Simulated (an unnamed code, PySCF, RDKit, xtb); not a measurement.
**C3H5NOSi: which of the isomers drawn lies lowest?**

A sample of isomers of C3H5NOSi is drawn. Aim: find which of them has the lowest free energy at 298.15 K, then its properties. The sample is small against all isomers, and the most stable one of this formula need not be in it.

The funnel: GFN2-xTB relaxations, single points with a density functional, relaxations at B3LYP-D3(BJ)/def2-SVP, harmonic vibrations (at GFN2-xTB), and a last energy at a higher level. All values are calculated.

1 further run of the same task is left out (set aside as unsound or not needed).

### Step 1. Possible bonding patterns

Isomers were taken from a list of plausible structures; this is a sample, not all of them. That gives 12 candidates.

| label | SMILES | spin |
| --- | --- | --- |
| c066 | C=C(C#N)O[SiH3] | singlet |
| c124 | N#CCC(=O)[SiH3] | singlet |
| c136 | N=CC1=C[SiH2]O1 | singlet |
| c188 | [SiH3]c1cnoc1 | singlet |
| c335 | C=CO[SiH2]C#N | singlet |
| c502 | N#C[C@H]([SiH3])C=O | singlet |
| c583 | C#CC(=O)N[SiH3] | singlet |
| c614 | N#C/C=C\O[SiH3] | singlet |
| c794 | [SiH3]c1ccno1 | singlet |
| c843 | [SiH3]c1ccon1 | singlet |
| c932 | [SiH3]c1ncco1 | singlet |
| c973 | N#C/C=C/[SiH2]O | singlet |

Candidates are built by distance geometry, with a force field where one applies, in up to four conformers (letters a to d).

### Step 2. Search with GFN2-xTB

All 17 starts are relaxed the same way. One of them, c188a (taken from a list of plausible isomers, embedded by distance geometry and MMFF94), in full:

Input file start.xyz:

```xyz
11
c188a
C     -0.595943     1.313293    -0.880093
C     -0.225714    -0.009276    -0.801208
C      0.419491     1.936714    -1.575602
N      0.953952    -0.261240    -1.375764
O      1.348088     1.002086    -1.901815
Si    -2.087037     2.098276    -0.198672
H     -2.960367     1.076290     0.498673
H     -1.741495     3.193055     0.771862
H     -2.895040     2.771234    -1.282024
H     -0.748159    -0.831731    -0.356015
H      0.658038     2.942168    -1.863179
```

On the command line:

```sh
$ xtb start.xyz --gfn 2 --opt
```

Log, cut to the lines that bear on the results:

```text
* xtb version 6.7.1
[...]
          :  # basis functions                  35          :
[...]
          :  # electrons                        32          :
[...]
          :  Hamiltonian                  GFN2-xTB          :
[...]
          :  net charge                          0          :
          :  unpaired electrons                  0          :
[...]
   *** convergence criteria satisfied after 13 iterations ***
[...]
   *** GEOMETRY OPTIMIZATION CONVERGED AFTER 7 ITERATIONS ***
[...]
   *** convergence criteria satisfied after 3 iterations ***
[...]
         ::                     SUMMARY                     ::
         :::::::::::::::::::::::::::::::::::::::::::::::::::::
         :: total energy             -17.636323445113 Eh    ::
         :: gradient norm              0.000708326801 Eh/a0 ::
         :: HOMO-LUMO gap              4.203612153289 eV    ::
         ::.................................................::
         :: SCC energy               -17.835839270588 Eh    ::
         :: -> isotropic ES            0.019923200702 Eh    ::
         :: -> anisotropic ES          0.004179693825 Eh    ::
         :: -> anisotropic XC          0.012702104580 Eh    ::
         :: -> dispersion             -0.007671213211 Eh    ::
         :: repulsion energy           0.199515825475 Eh    ::
         :: add. restraining           0.000000000000 Eh    ::
         :: total charge               0.000000000000 e     ::
         :::::::::::::::::::::::::::::::::::::::::::::::::::::
[...]
        16        2.0000           -0.4044413             -11.0054 (HOMO)
        17                         -0.2499614              -6.8018 (LUMO)
[...]
     #   Z          covCN         q      C6AA      α(0)
     1   6          2.893    -0.141    31.621     9.220
     2   6          3.049     0.040    27.053     8.530
     3   6          3.046     0.087    26.025     8.367
     4   7          1.960    -0.128    24.536     7.346
     5   8          1.823    -0.108    15.934     5.391
     6  14          3.644     0.442    99.022    19.082
     7   1          0.919    -0.092     5.298     3.600
     8   1          0.918    -0.093     5.329     3.611
     9   1          0.918    -0.093     5.328     3.610
    10   1          0.926     0.039     2.460     2.453
    11   1          0.926     0.048     2.345     2.395
[...]
     #   Z sym  total        # sym  WBO       # sym  WBO       # sym  WBO
 ---------------------------------------------------------------------------
     1   6      3.952 --     3      1.583     2      1.285     6      0.892
     2   6      3.980 --     4      1.620     1      1.285    10      0.969
     3   6      3.924 --     1      1.583     5      1.184    11      0.964
                             4      0.165
     4   7      2.963 --     2      1.620     5      1.097     3      0.165
     5   8      2.478 --     3      1.184     4      1.097
     6  14      3.633 --     7      0.901     9      0.898     8      0.898
                             1      0.892
     7   1      0.992 --     6      0.901
     8   1      0.991 --     6      0.898
     9   1      0.991 --     6      0.898
    10   1      0.998 --     2      0.969
    11   1      0.998 --     3      0.964
[...]
molecular dipole:
                 x           y           z       tot (Debye)
 q only:       -0.745       0.565       0.298
   full:       -0.802       0.762       0.289       2.906
molecular quadrupole (traceless):
[...]
          | TOTAL ENERGY              -17.636323445113 Eh   |
          | GRADIENT NORM               0.000708326801 Eh/α |
          | HOMO-LUMO GAP               4.203612153289 eV   |
           -------------------------------------------------
[...]
```

### Step 3. What the search left

17 of the 17 relaxations converged. 17 distinct structures remain:

| label | start | SMILES after | spin | energy (kcal/mol) |
| --- | --- | --- | --- | --- |
| c932a | drawn | [SiH3]c1ncco1 | singlet | 0.0 |
| c614a | drawn | N#C/C=C\O[SiH3] | singlet | 1.7 |
| c066a | drawn | C=C(C#N)O[SiH3] | singlet | 4.2 |
| c973a | drawn | N#C/C=C/[SiH2]O | singlet | 11.6 |
| c973b | drawn | N#C/C=C/[SiH2]O | singlet | 12.2 |
| c335c | drawn | C=CO[SiH2]C#N | singlet | 13.7 |
| c335a | drawn | C=CO[SiH2]C#N | singlet | 15.5 |
| c335b | drawn | C=CO[SiH2]C#N | singlet | 15.5 |
| c583a | drawn | C#CC(=O)N[SiH3] | singlet | 19.0 |
| c794a | drawn | [SiH3]c1ccno1 | singlet | 26.3 |
| c136a | drawn | [NH][CH][C]1[CH][SiH2][O]1 ‡ | singlet | 27.0 |
| c188a | drawn | [SiH3]c1cnoc1 | singlet | 27.5 |
| c136b | drawn | [NH][CH][C]1[CH][SiH2][O]1 ‡ | singlet | 28.4 |
| c843a | drawn | [SiH3]c1ccon1 | singlet | 28.6 |
| c502a | drawn | N#C[C@H]([SiH3])C=O | singlet | 34.0 |
| c502b | drawn | N#C[C@H]([SiH3])C=O | singlet | 35.5 |
| c124a | drawn | N#CCC(=O)[SiH3] | singlet | 38.2 |

‡ marks the bonded skeleton alone, with all bonds drawn single: no Lewis structure was assigned that passes a check against the bond lengths.

### Step 4. Second filter: single points

A choice of the minima (the low ones first, few conformers of a pattern, up to a cap) and the lowest that fell apart get a single point at r2SCAN-D4/def2-SVP on the tight-binding geometry, and one at HF/STO-3G for comparison. The lowest singlets are also tried as triplets at the same geometry (label ending in t). Within 30 kcal/mol but not screened, among others: c335b. The first, c932a:

Input file input.yaml:

```yaml
basis:
  gaussian:
    orbitals: def2-SVP
crystal:
  periodic: [false, false, false]
  atoms:
    - {symbol: C, position_ang: [-0.591907, 1.245455, -0.944189]}
    - {symbol: C, position_ang: [-2.380413, 2.382039, -0.827366]}
    - {symbol: C, position_ang: [-1.624673, 2.688279, 0.261856]}
    - {symbol: N, position_ang: [-1.706355, 1.467770, -1.575347]}
    - {symbol: O, position_ang: [-0.489538, 1.968685, 0.191396]}
    - {symbol: Si, position_ang: [0.790318, 0.081847, -1.450948]}
    - {symbol: H, position_ang: [0.252241, -1.274624, -1.537696]}
    - {symbol: H, position_ang: [1.318975, 0.518058, -2.742140]}
    - {symbol: H, position_ang: [1.806706, 0.181471, -0.402926]}
    - {symbol: H, position_ang: [-3.342737, 2.748588, -1.118702]}
    - {symbol: H, position_ang: [-1.762343, 3.344689, 1.095778]}
magnetization:
  spin_polarized: false
hamiltonian:
  xc: {name: r2SCAN}
  dispersion: d4
scf:
  lower_state_search: off
```

On the command line:

```sh
$ dft run input.yaml --threads 2 --pin off --max-ram 4350MiB --events-out events.jsonl --progress --plain --runs-dir runs
```

Log, cut to the lines that bear on the results:

```text
Warning: RAYON_NUM_THREADS=2 ignored (pool sized by the plan → 2); use --threads N
Functional definition: r2SCAN
  name "r2SCAN"
[...]
1275 factors; their error is unknown
[...]
mean field -14594.19674252 eV, -536.3268379858 hartree, gradient 6.0e-6 eV, S^2 0.000000; 0 other end points of the search recorded, 0 dependent functions left out
reference -14594.19675278 eV, -536.3268383627 hartree; 26, 26 occupied and 87, 87 virtual orbitals, 1275 factors
Total energy: -14594.26241773 eV, -536.3292515050 hartree
Checks for a lower state left out: stability, starts, cluster_reference, orbital_swaps, neighbouring_geometries, increment
```

Run time: 2.3 s. Hardware: 2 threads of Arm Neoverse V1, shared host; peak memory 0.14 GiB.

Relative energies in kcal/mol, each column from its lowest structure that stays in one piece:

| label | SMILES | spin | GFN2-xTB | HF/STO-3G | r2SCAN-D4/def2-SVP |
| --- | --- | --- | --- | --- | --- |
| c973a | N#C/C=C/[SiH2]O | singlet | 11.6 | 23.0 | 0.0 |
| c973b | N#C/C=C/[SiH2]O | singlet | 12.2 | 24.0 | 2.0 |
| c335c | C=CO[SiH2]C#N | singlet | 13.7 | 11.0 | 5.6 |
| c335a | C=CO[SiH2]C#N | singlet | 15.5 | 13.4 | 7.8 |
| c932a | [SiH3]c1ncco1 | singlet | 0.0 | 0.0 | 10.9 |
| c614a | N#C/C=C\O[SiH3] | singlet | 1.7 | 22.1 | 11.3 |
| c066a | C=C(C#N)O[SiH3] | singlet | 4.2 | 27.0 | 15.7 |
| c136a | [NH][CH][C]1[CH][SiH2][O]1 ‡ | singlet | 27.0 | 47.5 | 22.4 |
| c136b | [NH][CH][C]1[CH][SiH2][O]1 ‡ | singlet | 28.4 | 50.2 | 25.3 |
| c583a | C#CC(=O)N[SiH3] | singlet | 19.0 | 53.4 | 25.5 |
| c188a | [SiH3]c1cnoc1 | singlet | 27.5 | 13.7 | 33.2 |
| c794a | [SiH3]c1ccno1 | singlet | 26.3 | 12.2 | 33.7 |
| c843a | [SiH3]c1ccon1 | singlet | 28.6 | 13.2 | 34.5 |
| c973at | N#C/C=C/[SiH2]O | triplet | – | – | 78.7 |
| c335ct | C=CO[SiH2]C#N | triplet | – | – | 103.7 |

‡ marks the bonded skeleton alone, with all bonds drawn single: no Lewis structure was assigned that passes a check against the bond lengths.

Measured from c973a, GFN2-xTB misplaces c066a by 23 kcal/mol against r2SCAN-D4/def2-SVP, so minima dropped on its energies alone could hide the lowest isomer.

### Step 5. Refinement at B3LYP-D3(BJ)/def2-SVP

5 candidates are relaxed at B3LYP-D3(BJ)/def2-SVP (chosen among the lowest in one piece, one conformer a pattern). The first, c973a:

Input file input.yaml:

```yaml
basis:
  gaussian:
    orbitals: def2-SVP
crystal:
  periodic: [false, false, false]
  atoms:
    - symbol: C
      position_ang: [-0.392468, 0.115147, -3.914669]
    - symbol: C
      position_ang: [-0.286334, 0.606285, -2.599912]
    - symbol: C
      position_ang: [0.365370, -0.046209, -1.635280]
    - symbol: N
      position_ang: [-0.473844, -0.291902, -4.984876]
    - symbol: O
      position_ang: [-0.275785, 1.990253, 0.106174]
    - symbol: Si
      position_ang: [0.529379, 0.578884, 0.128667]
    - symbol: H
      position_ang: [-0.768440, 1.555665, -2.408877]
    - symbol: H
      position_ang: [0.829600, -0.993310, -1.881036]
    - symbol: H
      position_ang: [1.939705, 0.788402, 0.459914]
    - symbol: H
      position_ang: [-0.095933, -0.363343, 1.058378]
    - symbol: H
      position_ang: [-0.361807, 2.543194, 0.876898]
relax:
  f_tol: 0.006
hamiltonian:
  xc: {name: B3LYP}
  dispersion: d3bj
scf:
  lower_state_search: off
```

On the command line:

```sh
$ dft run input.yaml --threads 2 --pin off --max-ram 4350MiB --events-out events.jsonl --progress --plain --runs-dir runs
```

Log, cut to the lines that bear on the results:

```text
Warning: RAYON_NUM_THREADS=2 ignored (pool sized by the plan → 2); use --threads N
[...]
Functional definition: B3LYP
  name "B3LYP"
[...]
1237 factors; integrals over basis functions are off by at most 5.5e-4 eV
[...]
mean field -14599.83491983 eV, -536.5340371800 hartree, gradient 3.5e-6 eV, S^2 0.000000; 0 other end points of the search recorded, 0 dependent functions left out
[...]
reference -14599.83518504 eV, -536.5340469264 hartree; 26, 26 occupied and 87, 87 virtual orbitals, 1237 factors
relax step   1: F+E_penalty+E_count = -14600.27309794 eV  Δ(F+E_penalty+E_count) = +0.000e0 eV  max|allowed force component| = 1.667e0 eV/Å  Δτ_max = 0.0000 Å  (16 SCF iters, accepted)
[...]
relax step   7: F+E_penalty+E_count = -14600.37683781 eV  Δ(F+E_penalty+E_count) = +4.770e-4 eV  max|allowed force component| = 1.015e-1 eV/Å  Δτ_max = 0.0191 Å  (23 SCF iters, rejected (line search))
[...]
Atom 2 at     0.387482    -0.077170    -1.622951 Å, force    -0.001036    -0.000455    -0.004528 eV/Å
Atom 3 at    -0.508847    -0.256700    -5.027056 Å, force    -0.000421    -0.001344    -0.003848 eV/Å
Atom 4 at    -0.312766     2.035348     0.068438 Å, force     0.000219    -0.000438    -0.000617 eV/Å
Atom 5 at     0.519763     0.589929     0.116696 Å, force    -0.000079     0.001451     0.001649 eV/Å
Atom 6 at    -0.752642     1.553371    -2.368359 Å, force    -0.001355     0.001215     0.000436 eV/Å
Atom 7 at     0.854198    -1.035788    -1.880126 Å, force     0.000330    -0.001064     0.000554 eV/Å
Atom 8 at     1.954493     0.776289     0.485577 Å, force     0.000920     0.000340     0.000312 eV/Å
Atom 9 at    -0.081941    -0.376726     1.082497 Å, force    -0.000569    -0.000587     0.000629 eV/Å
Atom 10 at    -0.376574     2.564076     0.871197 Å, force    -0.000160     0.000493     0.000220 eV/Å
Dipole moment:     0.139687     0.273735     1.004421 e Å
Checks for a lower state left out: stability, starts, cluster_reference, orbital_swaps, neighbouring_geometries, increment
```

Run time: 20 s. Hardware: 2 threads of Arm Neoverse V1, shared host; peak memory 0.22 GiB.

Energy change by step (eV): 0.0000, -0.0896, -0.1010, -0.1023, -0.1042, -0.1042, -0.1037, -0.1048.

After the run. Bond lengths: C1–C2 1.432 Å, C2–C3 1.348 Å, C1–N4 1.161 Å, C3–Si6 1.868 Å, O5–Si6 1.669 Å, C2–H7 1.096 Å, C3–H8 1.097 Å, Si6–H9 1.493 Å, Si6–H10 1.493 Å, O5–H11 0.963 Å. Some angles: C1–C2–C3 123.4°, C2–C1–N4 179.4°, C2–C3–Si6 121.6°, C3–Si6–O5 104.3°, C1–C2–H7 116.1°, C3–C2–H7 120.5°, C2–C3–H8 118.4°, Si6–C3–H8 120.0°, C3–Si6–H9 110.0°, C3–Si6–H10 110.0°.

### Step 6. The relaxed candidates

| label | spin | r2SCAN-D4/def2-SVP (kcal/mol) | B3LYP-D3(BJ)/def2-SVP, relaxed (kcal/mol) | time |
| --- | --- | --- | --- | --- |
| c973a | singlet | 0.0 | 0.0 | 20 s |
| c335c | singlet | 5.6 | 3.4 | 23 s |
| c614a | singlet | 11.3 | 9.3 | 21 s |
| c066a | singlet | 15.7 | 13.2 | 25 s |
| c932a | singlet | 10.9 | 15.9 | 19 s |

c973a: Bond lengths: C1–C2 1.432 Å, C2–C3 1.348 Å, C1–N4 1.161 Å, C3–Si6 1.868 Å, O5–Si6 1.669 Å, C2–H7 1.096 Å, C3–H8 1.097 Å, Si6–H9 1.493 Å, Si6–H10 1.493 Å, O5–H11 0.963 Å. Some angles: C1–C2–C3 123.4°, C2–C1–N4 179.4°, C2–C3–Si6 121.6°, C3–Si6–O5 104.3°, C1–C2–H7 116.1°, C3–C2–H7 120.5°, C2–C3–H8 118.4°, Si6–C3–H8 120.0°, C3–Si6–H9 110.0°, C3–Si6–H10 110.0°.

c335c: Bond lengths: C1–C2 1.335 Å, C3–N4 1.161 Å, C2–O5 1.364 Å, C3–Si6 1.865 Å, O5–Si6 1.666 Å, C1–H7 1.093 Å, C1–H8 1.091 Å, C2–H9 1.094 Å, Si6–H10 1.483 Å, Si6–H11 1.476 Å. Some angles: C1–C2–O5 126.4°, N4–C3–Si6 179.5°, C2–O5–Si6 128.7°, C3–Si6–O5 109.8°, C1–C2–H9 122.4°, O5–C2–H9 111.2°, C2–C1–H7 123.0°, C2–C1–H8 119.4°, C3–Si6–H10 106.9°, C3–Si6–H11 108.1°.

c614a: Bond lengths: C1–C2 1.424 Å, C2–C3 1.349 Å, C1–N4 1.162 Å, C3–O5 1.336 Å, O5–Si6 1.694 Å, C2–H7 1.092 Å, C3–H8 1.099 Å, Si6–H9 1.489 Å, Si6–H10 1.480 Å, Si6–H11 1.489 Å. Some angles: C1–C2–C3 123.1°, C2–C1–N4 178.9°, C2–C3–O5 122.9°, C3–O5–Si6 128.4°, C1–C2–H7 118.0°, C3–C2–H7 118.8°, C2–C3–H8 119.7°, O5–C3–H8 117.4°, O5–Si6–H9 109.3°, O5–Si6–H10 105.4°.

c066a: Bond lengths: C1–C2 1.343 Å, C2–C3 1.446 Å, C3–N4 1.161 Å, C2–O5 1.353 Å, O5–Si6 1.695 Å, C1–H7 1.091 Å, C1–H8 1.089 Å, Si6–H9 1.482 Å, Si6–H10 1.487 Å, Si6–H11 1.487 Å. Some angles: C1–C2–C3 121.1°, C1–C2–O5 122.3°, C3–C2–O5 116.6°, C2–C3–N4 177.3°, C2–O5–Si6 130.0°, C2–C1–H7 119.8°, C2–C1–H8 120.4°, O5–Si6–H9 103.9°, O5–Si6–H10 110.0°, O5–Si6–H11 110.0°.

### Step 7. Harmonic analysis of the finalists

The lowest few in one piece go on as finalists (c066a, c932a drop out). In this search the thermal terms come from GFN2-xTB at its own nearest minimum. The first, c973a:

Input file start.xyz:

```xyz
11
c973a
C     -0.400000     0.118044    -3.933076
C     -0.273722     0.592393    -2.587456
C      0.387482    -0.077170    -1.622951
N     -0.508847    -0.256700    -5.027056
O     -0.312766     2.035348     0.068438
Si     0.519763     0.589929     0.116696
H     -0.752642     1.553371    -2.368359
H      0.854198    -1.035788    -1.880126
H      1.954493     0.776289     0.485577
H     -0.081941    -0.376726     1.082497
H     -0.376574     2.564076     0.871197
```

On the command line:

```sh
$ xtb start.xyz --gfn 2 --ohess tight
```

Log, cut to the lines that bear on the results:

```text
* xtb version 6.7.1
[...]
          :  # basis functions                  35          :
[...]
          :  # electrons                        32          :
[...]
          :  Hamiltonian                  GFN2-xTB          :
[...]
          :  net charge                          0          :
          :  unpaired electrons                  0          :
[...]
   *** convergence criteria satisfied after 13 iterations ***
[...]
   *** GEOMETRY OPTIMIZATION CONVERGED AFTER 9 ITERATIONS ***
[...]
   *** convergence criteria satisfied after 3 iterations ***
[...]
         ::                     SUMMARY                     ::
         :::::::::::::::::::::::::::::::::::::::::::::::::::::
         :: total energy             -17.661640472754 Eh    ::
         :: gradient norm              0.000219397980 Eh/a0 ::
         :: HOMO-LUMO gap              3.475563178668 eV    ::
         ::.................................................::
         :: SCC energy               -17.938765245013 Eh    ::
         :: -> isotropic ES            0.043388473117 Eh    ::
         :: -> anisotropic ES          0.004388986681 Eh    ::
         :: -> anisotropic XC          0.020374536523 Eh    ::
         :: -> dispersion             -0.006827070171 Eh    ::
         :: repulsion energy           0.277124772260 Eh    ::
         :: add. restraining           0.000000000000 Eh    ::
         :: total charge               0.000000000000 e     ::
         :::::::::::::::::::::::::::::::::::::::::::::::::::::
[...]
        16        2.0000           -0.4061623             -11.0522 (HOMO)
        17                         -0.2784377              -7.5767 (LUMO)
[...]
molecular dipole:
                 x           y           z       tot (Debye)
 q only:        0.252       0.463       1.753
   full:        0.228       0.682       2.093       5.624
molecular quadrupole (traceless):
[...]
          | TOTAL ENERGY              -17.661640472755 Eh   |
          | TOTAL ENTHALPY            -17.582907484813 Eh   |
          | TOTAL FREE ENERGY         -17.624130712678 Eh   |
          | GRADIENT NORM               0.000219487797 Eh/α |
[...]
```

### Step 8. Thermal terms of the finalists

As xtb prints them, at 298.15 K, with its own treatment of low modes:

| label | SMILES | spin | lowest mode (cm⁻¹) | zero-point (kcal/mol) | G − E (kcal/mol) |
| --- | --- | --- | --- | --- | --- |
| c973a | N#C/C=C/[SiH2]O | singlet | 78 | 43.8 | 23.5 |
| c335c | C=CO[SiH2]C#N | singlet | 47 | 44.3 | 24.0 |
| c614a | N#C/C=C\O[SiH3] | singlet | 18i | 42.9 | 22.5 |

c614a keeps an imaginary mode, a small one that points to a nearly free motion; the harmonic terms are rough for it.

### Step 9. Energies at the top level

Each finalist gets a single point at CCSD(T)/def2-SVP + MP2/def2-TZVPP - MP2/def2-SVP.

c973a, CCSD(T)/def2-SVP:

Input file input.yaml:

```yaml
crystal:
  periodic: [false, false, false]
  atoms:
    - {symbol: C, position_ang: [-0.400000, 0.118044, -3.933076]}
    - {symbol: C, position_ang: [-0.273722, 0.592393, -2.587456]}
    - {symbol: C, position_ang: [0.387482, -0.077170, -1.622951]}
    - {symbol: "N", position_ang: [-0.508847, -0.256700, -5.027056]}
    - {symbol: O, position_ang: [-0.312766, 2.035348, 0.068438]}
    - {symbol: Si, position_ang: [0.519763, 0.589929, 0.116696]}
    - {symbol: H, position_ang: [-0.752642, 1.553371, -2.368359]}
    - {symbol: H, position_ang: [0.854198, -1.035788, -1.880126]}
    - {symbol: H, position_ang: [1.954493, 0.776289, 0.485577]}
    - {symbol: H, position_ang: [-0.081941, -0.376726, 1.082497]}
    - {symbol: H, position_ang: [-0.376574, 2.564076, 0.871197]}
basis:
  gaussian: {orbitals: def2-SVP}
correlation: {method: ccsd_t, frozen_orbitals: {O: 1, C: 1, Si: 5, H: 0, "N": 1}}
```

On the command line:

```sh
$ dft run input.yaml --threads 2 --pin off --max-ram 4350MiB --events-out events.jsonl --progress --plain --runs-dir runs
```

Log, cut to the lines that bear on the results:

```text
Warning: RAYON_NUM_THREADS=2 ignored (pool sized by the plan → 2); use --threads N
Functional definition: HF
  name "HF"
[...]
1133 factors; integrals over basis functions are off by at most 1.2e-3 eV
[...]
mean field -14544.29554408 eV, -534.4930027675 hartree, gradient 2.0e-6 eV, S^2 0.000000; 0 other end points of the search recorded, 0 dependent functions left out; unrestricted orbitals would lower it
10 core orbitals not correlated: weight in the atoms' cores, before any rotation towards them, 1.000 or more for the frozen orbitals, at most 0.000 for the correlated occupied ones
reference -14544.29554408 eV, -534.4930027675 hartree; 16, 16 occupied and 87, 87 virtual orbitals, 1133 factors
second order -22.34899140 eV of doubles, -0.00000000 eV of singles
cycle   1  -22.57889444 eV  change   -2.3e-1 eV  update   1.2e-1
[...]
cycle  10  -23.46238048 eV  change    1.7e-5 eV  update   1.6e-5
perturbative correction -0.85217033 eV, -0.0313166822 hartree
Total energy: -14568.61009489 eV, -535.3865460287 hartree
```

Run time: 15 s. Hardware: 2 threads of Arm Neoverse V1, shared host; peak memory 0.58 GiB.

[end of part 1 of 2]
